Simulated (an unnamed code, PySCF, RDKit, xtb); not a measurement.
# SiCClF: a search for the lowest isomer, part 2 of 2

Task: start from the formula SiCClF, draw up candidate structures, narrow them down in stages, and characterise the one that lies lowest at 298.15 K.

xtb, the unnamed code and PySCF; isolated molecules. Earlier steps stand in the parts before.

### Step 13. Frequencies after a tight-binding relaxation (GFN2-xTB)

start.xyz

```xyz
4
c380t
C     -0.105846     0.829444     0.819036
Cl     1.241421     1.819154     0.939808
F     -2.262671    -0.638976     0.077058
Si    -1.162534     0.350958    -0.657972
```

Command:

```console
$ xtb start.xyz --gfn 2 --ohess tight --uhf 2
```

The program printed, cut to the lines that bear on the results:

```text
* xtb version 6.7.1
[...]
          :  # basis functions                  28          :
[...]
          :  # electrons                        22          :
[...]
          :  Hamiltonian                  GFN2-xTB          :
[...]
          :  net charge                          0          :
          :  unpaired electrons                  2          :
[...]
   *** convergence criteria satisfied after 16 iterations ***
[...]
   *** GEOMETRY OPTIMIZATION CONVERGED AFTER 6 ITERATIONS ***
[...]
   *** convergence criteria satisfied after 3 iterations ***
[...]
         ::                     SUMMARY                     ::
         :::::::::::::::::::::::::::::::::::::::::::::::::::::
         :: total energy             -13.034857959861 Eh    ::
         :: gradient norm              0.000204701817 Eh/a0 ::
         :: HOMO-LUMO gap              2.160936717184 eV    ::
         ::.................................................::
         :: SCC energy               -13.075197832736 Eh    ::
         :: -> isotropic ES            0.014482175625 Eh    ::
         :: -> anisotropic ES         -0.000735631785 Eh    ::
         :: -> anisotropic XC         -0.007473018328 Eh    ::
         :: -> dispersion             -0.002535643551 Eh    ::
         :: repulsion energy           0.040339872874 Eh    ::
         :: add. restraining           0.000000000000 Eh    ::
         :: total charge              -0.000000000000 e     ::
         :::::::::::::::::::::::::::::::::::::::::::::::::::::
[...]
        12        1.0000           -0.3227782              -8.7832 (HOMO)
        13                         -0.2433651              -6.6223 (LUMO)
[...]
     #   Z          covCN         q      C6AA      α(0)
     1   6 C        1.776    -0.125    34.758     9.531
     2  17 Cl       0.944    -0.056   100.887    15.366
     3   9 F        0.705    -0.268    11.977     4.086
     4  14 Si       1.639     0.449   183.215    28.788
[...]
molecular dipole:
                 x           y           z       tot (Debye)
 q only:        0.090       0.248      -0.834
   full:        0.351       0.421      -0.720       2.300
molecular quadrupole (traceless):
[...]
          | TOTAL ENERGY              -13.034857959857 Eh   |
          | TOTAL ENTHALPY            -13.022198033439 Eh   |
          | TOTAL FREE ENERGY         -13.056882237637 Eh   |
          | GRADIENT NORM               0.000204463933 Eh/α |
[...]
```

### Step 14. Electronic excitations (TD-CAM-B3LYP/def2-SVPD)

job.py

```python
from pyscf import gto, dft, tdscf

mol = gto.Mole()
mol.atom = [
    ('C', (-0.105846, 0.829444, 0.819036)),
    ('Cl', (1.241421, 1.819154, 0.939808)),
    ('F', (-2.262671, -0.638976, 0.077058)),
    ('Si', (-1.162534, 0.350958, -0.657972)),
]
mol.basis = 'def2-svpd'
mol.verbose = 3
mol.max_memory = 1860
mol.spin = 2
mol.build()

mf = dft.UKS(mol)
mf.xc = 'cam-b3lyp'
mf = mf.density_fit(auxbasis='def2-universal-jkfit')
mf.max_cycle = 100
mf.grids.level = 2
mf.kernel()
if not mf.converged:
    mf = mf.newton().run(mf.mo_coeff, mf.mo_occ)

e_tot = mf.e_tot
print('E(%s) = %.9f' % ('CAM-B3LYP', e_tot))

td = mf.TDA()
td.nstates = 5
td.kernel()
td.analyze()
roots = td.e * 27.211386
osc = td.oscillator_strength()
print('state   eV      nm      f')
for i, (w, f) in enumerate(zip(roots, osc), 1):
    print('%3d %9.4f %8.1f %9.5f' % (i, w, 1239.842 / w, f))
```

Command:

```console
$ OMP_NUM_THREADS=1 python job.py
```

The program printed:

```text
WARN: HOMO -0.162236473596516 >= LUMO -0.186193919835802

converged SCF energy = -887.195370248002  <S^2> = 2.0115839  2S+1 = 3.0077127
E(CAM-B3LYP) = -887.195370248
Excitation energies (eV)
[2.05798646 3.26182227 3.30598872 4.41542914 4.79216373]

** Excitation energies and oscillator strengths **
state   eV      nm      f
  1    2.0580    602.5   0.00054
  2    3.2618    380.1   0.01721
  3    3.3060    375.0   0.01994
  4    4.4154    280.8   0.12609
  5    4.7922    258.7   0.00175
```

The roots found:

| excited state | energy (eV) | strength |
| --- | --- | --- |
| 1 | 2.058 | 0.0005 |
| 2 | 3.262 | 0.0172 |
| 3 | 3.306 | 0.0199 |
| 4 | 4.415 | 0.1261 |
| 5 | 4.792 | 0.0018 |

### Step 15. The cation at the same geometry (PBE0/def2-TZVPD)

input.yaml

```yaml
crystal:
  periodic: [false, false, false]
  atoms:
    - {symbol: C, position_ang: [-0.105846, 0.829444, 0.819036]}
    - {symbol: Cl, position_ang: [1.241421, 1.819154, 0.939808]}
    - {symbol: F, position_ang: [-2.262671, -0.638976, 0.077058]}
    - {symbol: Si, position_ang: [-1.162534, 0.350958, -0.657972]}
basis:
  gaussian: {orbitals: def2-TZVPD}
total_charge: 1
magnetization: {spin_polarized: true, initial_magnetization: 1}
hamiltonian: {xc: {name: PBE0}}
```

Command:

```console
$ dft run input.yaml --threads 1 --pin off --max-ram 2610MiB --events-out events.jsonl --progress --plain --runs-dir runs
```

The program printed:

```text
Warning: RAYON_NUM_THREADS=1 ignored (pool sized by the plan → 1); use --threads N
[... 2 set-up lines as earlier in the session ...]
  parameter a = 0.25
  parameter kappa = 0.804
  parameter beta = 0.06672455060314922
  exchange = (1 - a)*pbe_x(kappa = kappa, mu = beta*pi^2/3) + a*exact_x
  correlation = pbe_c(beta = beta)
975 factors; their error is unknown
mean field evaluation 1: about -24121.9437 eV, gradient 5.6e1 eV
mean field evaluation 2: about -24063.6224 eV, gradient 1.3e2 eV
mean field evaluation 4: about -24131.3681 eV, gradient 2.1e1 eV
mean field evaluation 8: about -24133.6157 eV, gradient 3.0e-1 eV
mean field evaluation 16: about -24133.6855 eV, gradient 4.9e-2 eV
mean field evaluation 32: about -24133.6856 eV, gradient 2.4e-5 eV
mean field -24133.68563426 eV, -886.8965886594 hartree, gradient 2.4e-5 eV, S^2 0.922311; 4 other end points of the search recorded, 0 dependent functions left out
reference -24133.68566946 eV, -886.8965899531 hartree; 23, 22 occupied and 143, 144 virtual orbitals, 975 factors
Total energy: -24133.68566946 eV, -886.8965899531 hartree
```

Run time: 36 s. Hardware: 1 thread of Intel Xeon at 2.50GHz (Skylake/Cascade Lake), shared host.

Difference from the parent: 8.92 eV. Only this spin of the product was run; a higher spin can lie lower.

### Step 16. The anion at the same geometry (PBE0/def2-TZVPD)

Changes to input.yaml since step 15:

```diff
@@ -8,5 +8,11 @@
 basis:
-  gaussian: {orbitals: def2-TZVPD}
-total_charge: 1
-magnetization: {spin_polarized: true, initial_magnetization: 1}
-hamiltonian: {xc: {name: PBE0}}
+  gaussian:
+    orbitals: def2-TZVPD
+total_charge: -1
+hamiltonian:
+  xc: pbe0
+magnetization:
+  spin_polarized: true
+  initial_magnetization: 1
+scf:
+  lower_state_search: "off"
```

Command:

```console
$ dft run input.yaml --threads 1 --pin off --max-ram 2610MiB --events-out events.jsonl --progress --plain --runs-dir runs
```

The program printed, cut to the lines that bear on the results:

```text
Warning: RAYON_NUM_THREADS=1 ignored (pool sized by the plan → 1); use --threads N
[... 2 set-up lines as earlier in the session ...]
[...]
975 factors; their error is unknown
[...]
mean field -24144.47678342 eV, -887.2931560766 hartree, gradient 7.4e-6 eV, S^2 0.813916; 0 other end points of the search recorded, 0 dependent functions left out
reference -24144.47682317 eV, -887.2931575373 hartree; 24, 23 occupied and 142, 143 virtual orbitals, 975 factors
Total energy: -24144.47682317 eV, -887.2931575373 hartree
Checks for a lower state left out: stability, starts, cluster_reference, orbital_swaps, neighbouring_geometries, increment
```

Run time: 14 s. Hardware: 1 thread of Intel Xeon at 2.50GHz (Skylake/Cascade Lake), shared host.

Parent less the species with the added electron: 1.87 eV.

### Step 17. The singlet at the same geometry (PBE0/def2-TZVPD)

Changes to input.yaml since step 16:

```diff
@@ -8,11 +8,3 @@
 basis:
-  gaussian:
-    orbitals: def2-TZVPD
-total_charge: -1
-hamiltonian:
-  xc: pbe0
-magnetization:
-  spin_polarized: true
-  initial_magnetization: 1
-scf:
-  lower_state_search: "off"
+  gaussian: {orbitals: def2-TZVPD}
+hamiltonian: {xc: {name: PBE0}}
```

Command:

```console
$ dft run input.yaml --threads 1 --pin off --max-ram 2610MiB --events-out events.jsonl --progress --plain --runs-dir runs
```

The program printed, cut to the lines that bear on the results:

```text
Warning: RAYON_NUM_THREADS=1 ignored (pool sized by the plan → 1); use --threads N
[... 7 set-up lines as earlier in the session ...]
975 factors; their error is unknown
mean field evaluation 1: about -24136.7282 eV, gradient 4.8e1 eV
mean field evaluation 2: about -24113.9774 eV, gradient 9.6e1 eV
mean field evaluation 4: about -24141.6282 eV, gradient 8.8e0 eV
mean field evaluation 8: about -24141.8321 eV, gradient 7.8e-2 eV
mean field evaluation 16: about -24141.8771 eV, gradient 1.8e-4 eV
mean field -24141.87708259 eV, -887.1976188330 hartree, gradient 3.1e-5 eV, S^2 0.000000; 2 other end points of the search recorded, 0 dependent functions left out
reference -24141.87712419 eV, -887.1976203618 hartree; 23, 23 occupied and 143, 143 virtual orbitals, 975 factors
Total energy: -24141.87712419 eV, -887.1976203618 hartree
```

It took 14 s on 1 thread of Intel Xeon at 2.50GHz (Skylake/Cascade Lake), shared host.

It lies 0.73 eV above the triplet.

### Step 18. Stability of the SCF solution (PBE0/def2-SVP)

job.py

```python
from pyscf import gto, dft

mol = gto.M(
    atom=[
    ('C', (-0.105846, 0.829444, 0.819036)),
    ('Cl', (1.241421, 1.819154, 0.939808)),
    ('F', (-2.262671, -0.638976, 0.077058)),
    ('Si', (-1.162534, 0.350958, -0.657972)),
],
    basis='def2-svp',
    verbose=3,
    max_memory=1860,
    spin=2,
)

ks = dft.UKS(mol)
ks.xc = 'pbe0'
ks = ks.density_fit(auxbasis='def2-universal-jkfit')
ks.max_cycle = 100
ks.grids.level = 3
ks.kernel()
if not ks.converged:
    ks = ks.newton().run(ks.mo_coeff, ks.mo_occ)

energy = ks.e_tot
print('E(%s) = %.9f' % ('PBE0', energy))
mo_i, mo_e, stable_i, stable_e = ks.stability(internal=True, external=True, return_status=True)
print('stable: internal', stable_i, 'external', stable_e)
```

Command:

```console
$ OMP_NUM_THREADS=1 python job.py
```

The program printed:

```text
WARN: HOMO -0.175100700463349 >= LUMO -0.197403210815355

converged SCF energy = -886.786999738673  <S^2> = 2.0111672  2S+1 = 3.0074356
E(PBE0) = -886.786999739
<class 'pyscf.df.df_jk.DFUKS'> wavefunction is stable in the internal stability analysis
<class 'pyscf.df.df_jk.DFUKS'> wavefunction is stable in the real -> complex stability analysis
<class 'pyscf.df.df_jk.DFUKS'> wavefunction has an UHF/UKS -> GHF/GKS instability
stable: internal True external False
```

The stability test raises a flag; for an open shell a flag towards a general spinor solution can be the free rotation of the spin.

### Step 19. What came out

The summary covers parts 1 to 2.

| quantity | value |
| --- | --- |
| lowest structure found | [F][Si][C][Cl] ‡, triplet, Cs |
| next finalist | F[Si]#CCl, singlet, 1.5 kcal/mol higher in G |
| share at equilibrium, among the finalists | 92.3 % |
| funnel | 21 starts, 8 minima at GFN2-xTB, 7 screening runs, 6 relaxed, 3 ranked |
| harmonic wavenumbers, lowest and highest (PBE-D3(BJ)/def2-SVP) | 134 and 998 cm⁻¹ |
| rotational constants, same geometry | 0.8859, 0.05902, 0.05533 cm⁻¹ |
| dipole moment (PBE0/def2-TZVPD) | 1.55 D |
| HOMO energy (highest over α and β) (PBE0/def2-TZVPD) | -6.81 eV |
| LUMO energy (lowest over α and β) (PBE0/def2-TZVPD) | -3.73 eV |
| lowest excitation (TD-CAM-B3LYP/def2-SVPD) | 2.06 eV (f = 0.001) |
| strongest of the states computed, same level | 4.42 eV (f = 0.126) |
| vertical ionisation energy (to the doublet cation) | 8.92 eV |
| vertical electron affinity | 1.87 eV |
| vertical singlet less triplet | +0.73 eV |

**Reading.** The lowest structure found is `[F][Si][C][Cl]` ‡. Its margin of 1.5 kcal/mol is inside the likely error of CCSD(T)/def2-TZVPP with harmonic terms (about 2 kcal/mol), so the order of the first two is not settled. PBE-D3(BJ)/def2-SVP, HF/def2-TZVPP and MP2/def2-TZVPP already put its bonding pattern lowest among the structures in one piece; r2SCAN-D4/def2-SVP favours the singlet FC(=[Si])Cl. A large T1 diagnostic among the finalists warns that one reference determinant may not suffice. It concerns: the finalist F[Si]#CCl (singlet). The closed-shell singlet of the same pattern is poorly described by one determinant, so the gap to it is too large. The stability test raises a flag; for an open shell a flag towards a general spinor solution can be the free rotation of the spin. The search is not exhaustive (a finite list of starts, one conformer a finalist), so a lower isomer can't be ruled out. The lowest isomer need not be the one that is made and kept in a bottle, which depends on barriers.

‡ marks the bonded skeleton alone, with all bonds drawn single: no Lewis structure was assigned that passes a check against the bond lengths.
